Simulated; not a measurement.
# CaHI: a closer look at a trial structure, part 2 of 4

Aim: for this structure of CaHI, see whether it has a gap, which orbitals make up the states near it and how charge is shared, tighten the relaxation and test it by its phonons.

DFT PBE, scalar-relativistic, plane waves, PAW.

## Step 3: A stricter relaxation, on the response runs' mesh and smearing

The input, input.yaml:

```yaml
crystal:
  lattice:
    - [4.022161032, 0.0, 0.0]
    - [0.0, 4.022161032, 0.0]
    - [0.0, 0.0, 9.8475555492]
  atoms:
    - { symbol: Ca, position: [0.0, 0.5, 0.1235058791] }
    - { symbol: Ca, position: [0.5, 0.0, 0.8764941209] }
    - { symbol: H, position: [0.5, 0.5, 0.0] }
    - { symbol: H, position: [0.0, 0.0, 0.0] }
    - { symbol: I, position: [0.0, 0.5, 0.7136998437] }
    - { symbol: I, position: [0.5, 0.0, 0.2863001563] }
basis:
  ecutwfc: 420
kpoints:
  mp_grid: { grid: [6, 6, 4] }
hamiltonian:
  xc: pbe
scf:
  occupations: { method: fixed }
output:
  forces: true
  stress: true
  eigenvalues: true
relax:
  adjacent_minimum: "off"
  f_tol: 0.001
  max_steps: 60
  cell: { stress_tol: 0.01 }
```

Run with:

```sh
> dft run input.yaml --threads 1 --pin off --max-ram 2560MiB --backend cpu --events-out ev --progress --plain --runs-dir out
```

The program printed:

```text
Warning: RAYON_NUM_THREADS=1 ignored (pool sized by the plan → 1); use --threads N
Engine: dft, aarch64-unknown-linux-gnu
Pseudopotentials: kind: paw
Pseudopotential: Ca, paw, valence charge 10, recommended cutoff 420 eV (normal), Ca.paw
Pseudopotential: H, paw, valence charge 1, recommended cutoff 420 eV (normal), H.paw
Pseudopotential: I, paw, valence charge 17, recommended cutoff 420 eV (normal), I.paw
Functional definition: PBE
  parameter kappa = 0.804
  parameter beta = 0.06672455060314922
  exchange = pbe_x(kappa = kappa, mu = beta*pi^2/3)
  correlation = pbe_c(beta = beta)
Crystal: 6 atoms, lattice volume = 159.312 Å³
Basis set: ecut = 420 eV, 3097 PW (Γ), exchange–correlation on 54×54×144 points (8 copies of the dense FFT grid, shifted against one another)
Bands: 34, of which v1, the nominal top of the filled ones, is band 28 counted from 1 (27 counted from 0)
Symmetry: 16 space group operations
Space group: P4/nmm (ITA 129), of the structure as read, at distance tolerance 5.4e-5 Å
k-points: 30 of 144
Non-local potential: Ca, projectors of the file, l = 0: 3, l = 1: 2, l = 2: 2
Non-local potential: H, projectors of the file, l = 0: 2, l = 1: 1
Non-local potential: I, projectors of the file, l = 0: 2, l = 1: 2, l = 2: 2, l = 3: 2
PAW form: soft (Blöchl's): semilocal exchange-correlation on the pseudo side does not see the compensation charge
PAW one-centre angular grid: Ca, 110 points (default); XC on 64 Gauss nodes
PAW one-centre angular grid: H, 110 points (default); XC on 64 Gauss nodes
PAW one-centre angular grid: I, 590 points (default); XC on 64 Gauss nodes
Initial density: superposition of atomic densities (neutral atoms: chi_scale 0, normalization atom), corrected by the library's trained network
Initial wavefunctions: pseudopotential atomic-orbital guess
Functional: x = pbe(κ = 0.804, μ = 0.2195149727645171), c = pbe(β = 0.06672455060314922)
SCF iter   1: F=—  HF=-18698.023860 eV  |F-HF|=—  |Δ(HF+E_count)|=         —  Δρ=1.16e-3  dr2=3.49e-3  ethr=1.77e-3  ⟨swp⟩=6.5  Hψ=4127  notcnv=0  defer=108
preconditioner: auto → Resta (q_TF=auto, 2.292 Å⁻¹)  ε∞=3.5  [insulator: Δε(μ)=3.730 eV  Ē_g=8.250 eV  n_scr=30 (ndim 8)  ℏωp=13.2 eV  f_vac=0.154  ε∞_Penn≈3.5]
SCF iter   2: F=—  HF=-18698.024420 eV  |F-HF|=—  |Δ(HF+E_count)|=   5.60e-4  Δρ=6.85e-4  dr2=1.06e-3  ethr=6.23e-6  ⟨swp⟩=4.5  Hψ=2159  notcnv=0  defer=120
SCF iter   3: F=—  HF=-18698.024778 eV  |F-HF|=—  |Δ(HF+E_count)|=   3.58e-4  Δρ=2.19e-4  dr2=2.36e-4  ethr=1.89e-6  ⟨swp⟩=2.9  Hψ=1386  notcnv=0  defer=120
SCF iter   4: F=—  HF=-18698.024765 eV  |F-HF|=—  |Δ(HF+E_count)|=   1.28e-5  Δρ=8.30e-5  dr2=2.83e-5  ethr=4.21e-7  ⟨swp⟩=2.0  Hψ=1177  notcnv=0  defer=119
SCF iter   5: F=—  HF=-18698.024768 eV  |F-HF|=—  |Δ(HF+E_count)|=   2.85e-6  Δρ=1.66e-5  dr2=5.21e-7  ethr=5.06e-8  ⟨swp⟩=2.0  Hψ=1239  notcnv=0  defer=113
SCF iter   6: F=-18698.024769 eV  HF=-18698.024769 eV  |F-HF|=4.08e-8  |Δ(HF+E_count)|=   4.75e-7  Δρ=5.01e-6  dr2=7.34e-8  ethr=1.79e-10  ⟨swp⟩=18.1  Hψ=7540  notcnv=0
SCF 1 converged in 6 iterations: F = -18698.024769 eV  dr2 = 7.34e-8
relax step   1: F+E_penalty+E_count = -18698.02476878 eV  Δ(F+E_penalty+E_count) = +0.000e0 eV  max|allowed force component| = 3.000e-3 eV/Å  Δτ_max = 0.0000 Å  P = +0.003 GPa  Ω = 159.312 Å³  (6 SCF iters, dr2 threshold 1.00e-7 eV, accepted)
Crystal: 6 atoms, lattice volume = 159.358 Å³
Basis set: ecut = 420 eV, 3113 PW (Γ), exchange–correlation on 54×54×144 points (8 copies of the dense FFT grid, shifted against one another)
Initial density: handed on by an earlier stage of this run
Initial wavefunctions: those handed on with the density
iter 1 solved again at ethr=5.38e-8 eV; its pass at ethr=3.10e-3 eV (dr2=3.02e-5 eV) is discarded
SCF iter   1: F=—  HF=-18698.024770 eV  |F-HF|=—  |Δ(HF+E_count)|=         —  Δρ=1.25e-4  dr2=3.53e-5  ethr=5.38e-8  ⟨swp⟩=3.9  Hψ=4296  notcnv=0  defer=120
preconditioner: auto → Resta (q_TF=auto, 2.292 Å⁻¹)  ε∞=3.6  [insulator: Δε(μ)=3.748 eV  Ē_g=8.180 eV  n_scr=30 (ndim 8)  ℏωp=13.2 eV  f_vac=0.151  ε∞_Penn≈3.6]
SCF iter   2: F=—  HF=-18698.024763 eV  |F-HF|=—  |Δ(HF+E_count)|=   7.75e-6  Δρ=5.42e-5  dr2=5.43e-6  ethr=5.38e-8  ⟨swp⟩=2.0  Hψ=1443  notcnv=0  defer=106
SCF iter   3: F=—  HF=-18698.024760 eV  |F-HF|=—  |Δ(HF+E_count)|=   2.21e-6  Δρ=1.52e-5  dr2=3.97e-7  ethr=9.70e-9  ⟨swp⟩=2.0  Hψ=1437  notcnv=0  defer=64
SCF iter   4: F=—  HF=-18698.024760 eV  |F-HF|=—  |Δ(HF+E_count)|=   5.18e-8  Δρ=2.80e-6  dr2=2.37e-8  ethr=7.09e-10  ⟨swp⟩=2.0  Hψ=1231  notcnv=0  defer=64
SCF iter   5: F=—  HF=-18698.024760 eV  |F-HF|=—  |Δ(HF+E_count)|=   1.70e-8  Δρ=1.17e-6  dr2=4.42e-9  ethr=4.23e-11  ⟨swp⟩=2.0  Hψ=1447  notcnv=0  defer=64
SCF iter   6: F=-18698.024760 eV  HF=-18698.024760 eV  |F-HF|=2.84e-10  |Δ(HF+E_count)|=   4.68e-9  Δρ=3.62e-7  dr2=1.80e-10  ethr=1.00e-12  ⟨swp⟩=9.6  Hψ=6197  notcnv=0
SCF 2 converged in 6 iterations: F = -18698.024760 eV  dr2 = 1.80e-10
relax step   2: F+E_penalty+E_count = -18698.02476041 eV  Δ(F+E_penalty+E_count) = +8.369e-6 eV  max|allowed force component| = 4.052e-3 eV/Å  Δτ_max = 0.0017 Å  P = +0.005 GPa  Ω = 159.358 Å³  energy of the carried Pulay correction = -9.808e-6 eV  (6 SCF iters, dr2 threshold 5.62e-10 eV, accepted)
Crystal: 6 atoms, lattice volume = 159.397 Å³
Basis set: ecut = 420 eV, 3153 PW (Γ), exchange–correlation on 54×54×144 points (8 copies of the dense FFT grid, shifted against one another)
iter 1 solved again at ethr=3.62e-8 eV; its pass at ethr=3.10e-3 eV (dr2=2.03e-5 eV) is discarded
SCF iter   1: F=—  HF=-18698.024761 eV  |F-HF|=—  |Δ(HF+E_count)|=         —  Δρ=5.39e-5  dr2=2.30e-5  ethr=3.62e-8  ⟨swp⟩=2.5  Hψ=3609  notcnv=0  defer=56
preconditioner: auto → Resta (q_TF=auto, 2.292 Å⁻¹)  ε∞=3.6  [insulator: Δε(μ)=3.749 eV  Ē_g=8.181 eV  n_scr=30 (ndim 8)  ℏωp=13.2 eV  f_vac=0.151  ε∞_Penn≈3.6]
SCF iter   2: F=—  HF=-18698.024759 eV  |F-HF|=—  |Δ(HF+E_count)|=   2.13e-6  Δρ=1.73e-5  dr2=1.29e-6  ethr=3.62e-8  ⟨swp⟩=2.2  Hψ=1267  notcnv=0  defer=55
SCF iter   3: F=—  HF=-18698.024756 eV  |F-HF|=—  |Δ(HF+E_count)|=   2.39e-6  Δρ=7.46e-6  dr2=9.12e-8  ethr=2.31e-9  ⟨swp⟩=2.0  Hψ=1188  notcnv=0  defer=55
SCF iter   4: F=—  HF=-18698.024756 eV  |F-HF|=—  |Δ(HF+E_count)|=   8.13e-9  Δρ=1.58e-6  dr2=5.67e-9  ethr=1.63e-10  ⟨swp⟩=2.0  Hψ=1222  notcnv=0  defer=55
SCF iter   5: F=-18698.024756 eV  HF=-18698.024756 eV  |F-HF|=3.64e-10  |Δ(HF+E_count)|=   2.41e-9  Δρ=3.89e-7  dr2=3.01e-10  ethr=1.83e-12  ⟨swp⟩=10.4  Hψ=5708  notcnv=0
SCF 3 converged in 5 iterations: F = -18698.024756 eV  dr2 = 3.01e-10
relax step   3: F+E_penalty+E_count = -18698.02475639 eV  Δ(F+E_penalty+E_count) = +4.025e-6 eV  max|allowed force component| = 7.728e-4 eV/Å  Δτ_max = 0.0006 Å  P = +0.003 GPa  Ω = 159.397 Å³  energy of the carried Pulay correction = -1.800e-5 eV  (5 SCF iters, dr2 threshold 1.03e-9 eV, accepted)
[... 12 lines left out ...]
relax step   4: F+E_penalty+E_count = -18698.02474325 eV  Δ(F+E_penalty+E_count) = +1.314e-5 eV  max|allowed force component| = 5.448e-4 eV/Å  Δτ_max = 0.0013 Å  P = +0.001 GPa  Ω = 159.473 Å³  energy of the carried Pulay correction = -3.377e-5 eV  (8 SCF iters, accepted)
[... 12 lines left out ...]
relax step   5: F+E_penalty+E_count = -18698.02471125 eV  Δ(F+E_penalty+E_count) = +3.200e-5 eV  max|allowed force component| = 1.689e-3 eV/Å  Δτ_max = 0.0030 Å  P = -0.001 GPa  Ω = 159.647 Å³  energy of the carried Pulay correction = -7.018e-5 eV  (8 SCF iters, accepted)
[... 11 lines left out ...]
relax step   6: F+E_penalty+E_count = -18698.02467767 eV  Δ(F+E_penalty+E_count) = +3.358e-5 eV  max|allowed force component| = 1.454e-3 eV/Å  Δτ_max = 0.0030 Å  P = -0.001 GPa  Ω = 159.822 Å³  energy of the carried Pulay correction = -1.069e-4 eV  (7 SCF iters, dr2 threshold 1.78e-10 eV, accepted)
[... 11 lines left out ...]
relax step   7: F+E_penalty+E_count = -18698.02466406 eV  Δ(F+E_penalty+E_count) = +1.361e-5 eV  max|allowed force component| = 4.980e-4 eV/Å  Δτ_max = 0.0012 Å  P = -0.001 GPa  Ω = 159.892 Å³  energy of the carried Pulay correction = -1.215e-4 eV  (7 SCF iters, dr2 threshold 1.32e-10 eV, accepted)
Initial wavefunctions: pseudopotential atomic-orbital guess (no wavefunctions were taken with the density)
iter 1 solved again at ethr=3.52e-7 eV; its pass at ethr=3.10e-3 eV (dr2=1.97e-4 eV) is discarded
SCF iter   1: F=—  HF=-18698.020824 eV  |F-HF|=—  |Δ(HF+E_count)|=         —  Δρ=2.30e-4  dr2=1.88e-6  ethr=3.52e-7  ⟨swp⟩=3.9  Hψ=6593  notcnv=0  defer=119
preconditioner: auto → Resta (q_TF=auto, 2.291 Å⁻¹)  ε∞=3.5  [insulator: Δε(μ)=3.760 eV  Ē_g=8.266 eV  n_scr=30 (ndim 8)  ℏωp=13.1 eV  f_vac=0.154  ε∞_Penn≈3.5]
SCF iter   2: F=—  HF=-18698.023635 eV  |F-HF|=—  |Δ(HF+E_count)|=   2.81e-3  Δρ=1.16e-4  dr2=4.51e-7  ethr=3.36e-9  ⟨swp⟩=2.9  Hψ=1537  notcnv=0  defer=119
SCF iter   3: F=—  HF=-18698.024781 eV  |F-HF|=—  |Δ(HF+E_count)|=   1.15e-3  Δρ=6.83e-6  dr2=8.33e-9  ethr=8.05e-10  ⟨swp⟩=2.5  Hψ=1464  notcnv=0  defer=120
SCF iter   4: F=—  HF=-18698.024785 eV  |F-HF|=—  |Δ(HF+E_count)|=   3.71e-6  Δρ=8.24e-7  dr2=1.13e-9  ethr=1.49e-11  ⟨swp⟩=2.2  Hψ=1713  notcnv=0  defer=120
SCF iter   5: F=—  HF=-18698.024785 eV  |F-HF|=—  |Δ(HF+E_count)|=   2.48e-8  Δρ=2.75e-7  dr2=2.13e-10  ethr=2.02e-12  ⟨swp⟩=2.1  Hψ=1319  notcnv=0  defer=120
SCF iter   6: F=—  HF=-18698.024785 eV  |F-HF|=—  |Δ(HF+E_count)|=  8.48e-10  Δρ=6.36e-8  dr2=1.19e-11  ethr=1.00e-12  ⟨swp⟩=2.0  Hψ=1252  notcnv=0  defer=120
SCF iter   7: F=-18698.024785 eV  HF=-18698.024785 eV  |F-HF|=1.82e-11  |Δ(HF+E_count)|=  1.82e-11  Δρ=1.69e-8  dr2=6.87e-13  ethr=1.00e-12  ⟨swp⟩=18.9  Hψ=7715  notcnv=0
SCF 8 converged in 7 iterations: F = -18698.024785 eV  dr2 = 6.87e-13
relax step   8: F+E_penalty+E_count = -18698.02478509 eV  Δ(F+E_penalty+E_count) = -1.210e-4 eV  max|allowed force component| = 5.106e-4 eV/Å  Δτ_max = 0.0000 Å  P = -0.000 GPa  Ω = 159.892 Å³  stress off target by 1.98e-3 GPa  SCF on the basis re-selected at this cell (its energy is not comparable with the rows above)  (7 SCF iters)
basis re-selected at this cell: Δ(F+E_penalty+E_count) = -1.210e-4 eV, ΔP = +0.000 GPa vs the last step (what re-selecting the basis moved, of the pressure what is left beyond the Pulay correction that the steps carried, after the strain that the cell walked since its last selection, with what the two solves' SCF thresholds leave and, on support functions, any second-order correction that the steps lacked; it is no measure of the basis error at this ecutwfc). This SCF's stress stands 1.98e-3 GPa from its target on what of the cell is left free (relax.cell.stress_tol is 1.00e-2 GPa) and its largest allowed force component is 5.11e-4 eV/Å (relax.f_tol is 1.00e-3 eV/Å): within both
SCF converged after 7 iterations
Free energy (F): -18698.024785 eV
Harris-Foulkes:  -18698.024785 eV  (|F-HF|=1.82e-11)
Internal energy: -18698.024785 eV  (E = F + TS)
E sigma→0 (E₀):  -18698.024785 eV
Fermi energy:    3.890392 eV
--- Per-component energies (eV) ---
  E_band       = -1113.204648
  E_kinetic    = 960.710586
  E_local      = -6204.695619  (includes V_loc(G=0)·N_el)
  E_nonlocal   = -51.306018
  E_hartree    = 2885.824373
  E_xc         = -549.870531
  E_vxc        = -624.493471  (∫ρ·V_xc dr)
  E_paw        = -11351.062989  (= ΣΔE_a)
  E_vpaw       = -965.066639  (= ΣTr[D̂ρ^β])
  E_aug_tail   = -0.002248  (compensation charges beyond the density's cutoff)
  E_ewald      = -4387.622340
  E_smearing   = -0.000000  (= −TS)
  E_closure    = 0.000000  (closes the sum)
  Σ components = -18698.024785   (vs F -18698.024785, Δ=0.00e0)
--- Forces (eV/Å), atoms counted from 1 ---
  atom   1  Ca     0.00000000     0.00000000    -0.00051059
  atom   2  Ca     0.00000000     0.00000000     0.00051059
  atom   3  H      0.00000000     0.00000000     0.00000000
  atom   4  H      0.00000000     0.00000000    -0.00000000
  atom   5  I      0.00000000     0.00000000    -0.00036843
  atom   6  I      0.00000000     0.00000000     0.00036843
  max |Σ_I F_I| component: 1.69e-21 eV/Å
--- Stress (GPa, compression-positive) ---
       -0.001354       0.000000       0.000000
        0.000000      -0.001354       0.000000
        0.000000       0.000000       0.001984
  P = ⅓ Tr σ = -0.0002 GPa (-0.002 kbar)
--- Band table (eV; the first three rows and the last of 30) ---
  k-point 0: bands = ["-39.3966", "-39.3966", "-39.3942", "-39.3942", "-39.3881", "-39.3881", "-39.3881", "-39.3881", "-39.3852", "-39.3852", "-35.4191", "-35.4015", "-16.5171", "-16.4222", "-16.4008", "-16.4008", "-16.3498", "-16.3498", "-7.3999", "-7.3265", "0.1691", "2.4882", "3.2016", "3.3741", "3.7151", "3.7151", "3.7448", "3.7448", "7.7487", "8.3164", "8.7569", "8.7569", "9.0017", "9.1733"]
  k-point 1: bands = ["-39.3966", "-39.3965", "-39.3942", "-39.3942", "-39.3881", "-39.3881", "-39.3881", "-39.3881", "-39.3852", "-39.3852", "-35.4191", "-35.4015", "-16.5171", "-16.4222", "-16.4008", "-16.4008", "-16.3498", "-16.3498", "-7.3894", "-7.3373", "0.2017", "2.2536", "3.2017", "3.6599", "3.7021", "3.7021", "3.7581", "3.7581", "7.7432", "8.2298", "8.7569", "8.7569", "8.7895", "9.0553"]
  k-point 2: bands = ["-39.3966", "-39.3965", "-39.3942", "-39.3942", "-39.3881", "-39.3881", "-39.3881", "-39.3881", "-39.3852", "-39.3852", "-35.4191", "-35.4015", "-16.5171", "-16.4222", "-16.4008", "-16.4008", "-16.3498", "-16.3498", "-7.3671", "-7.3601", "0.2369", "2.0802", "3.2018", "3.6936", "3.6936", "3.7670", "3.7670", "3.8896", "7.7377", "8.0560", "8.7177", "8.7569", "8.7569", "8.9768"]
  k-point 29: bands = ["-39.3972", "-39.3972", "-39.3921", "-39.3921", "-39.3884", "-39.3884", "-39.3884", "-39.3884", "-39.3845", "-39.3845", "-35.4029", "-35.4029", "-16.4835", "-16.4835", "-16.4478", "-16.4478", "-16.3924", "-16.3924", "-6.7959", "-6.7959", "1.7758", "1.7758", "1.8129", "1.8129", "2.6436", "2.6436", "2.9472", "2.9472", "7.8899", "7.8899", "8.9705", "8.9705", "10.0130", "10.0130"]
--- Relaxed structure (7 steps of the walk, 7 accepted, 1 SCFs on fresh bases) ---
  F+E_penalty+E_count = -18698.02478509 eV   max|allowed force component| = 5.106e-4 eV/Å   (the final SCF, on the basis selected at the relaxed cell)
  cell:  # Å, volume = 159.8921 Å³
    - [4.022459289703056, 2.232736728529097e-36, 0.0]
    - [2.232736728529097e-36, 4.022459289703056, 0.0]
    - [0.0, 0.0, 9.881971048736519]
  atoms:
    - { symbol: Ca, position: [2.854351529362391e-37, 0.5, 0.12300999724909008] }
    - { symbol: Ca, position: [0.5, -5.06574332856124e-38, 0.8769900027509099] }
    - { symbol: H, position: [0.5, 0.5, -1.834976824229218e-21] }
    - { symbol: H, position: [-4.481234482958017e-38, -2.727707946148359e-38, -1.834976824229042e-21] }
    - { symbol: I, position: [-2.873835157549163e-37, 0.5, 0.7147371435048118] }
    - { symbol: I, position: [0.5, 7.793451274709616e-39, 0.28526285649518807] }
```

It took 91 s on 1 thread of Arm Neoverse V1, shared host; peak memory 0.45 GiB.

Step by step:

| step | E - E(step 1) (eV/cell) | largest force component (eV/Å) | pressure (GPa) | volume (Å³) |
| --- | --- | --- | --- | --- |
| 1 | 0.0000 | 0.0030 | 0.00 | 159.31 |
| 2 | 0.0000 | 0.0041 | 0.01 | 159.36 |
| 3 | 0.0000 | 0.0008 | 0.00 | 159.40 |
| 4 | 0.0000 | 0.0005 | 0.00 | 159.47 |
| 5 | 0.0001 | 0.0017 | 0.00 | 159.65 |
| 6 | 0.0001 | 0.0015 | 0.00 | 159.82 |
| 7 | 0.0001 | 0.0005 | 0.00 | 159.89 |
| 8 | 0.0000 | 0.0005 | 0.00 | 159.89 |

Step 1 is the start. Step 8 repeats the geometry before it on a plane-wave basis chosen anew for that cell, so its energy need not be comparable with the rows above.

|  | before | after | change |
| --- | --- | --- | --- |
| a (Å) | 4.022 | 4.022 | 0.0 % |
| b (Å) | 4.022 | 4.022 | 0.0 % |
| c (Å) | 9.848 | 9.882 | +0.3 % |
| volume (Å³/atom) | 26.55 | 26.65 | +0.4 % |
| shortest distance (Å) | 2.350 | 2.350 | 0.0 % |
| space group (0.01 Å) | P4/nmm | P4/nmm | same |

The run keeps the 16 symmetry operations of the start, so it could not have lowered the symmetry.

[end of part 2 of 4]
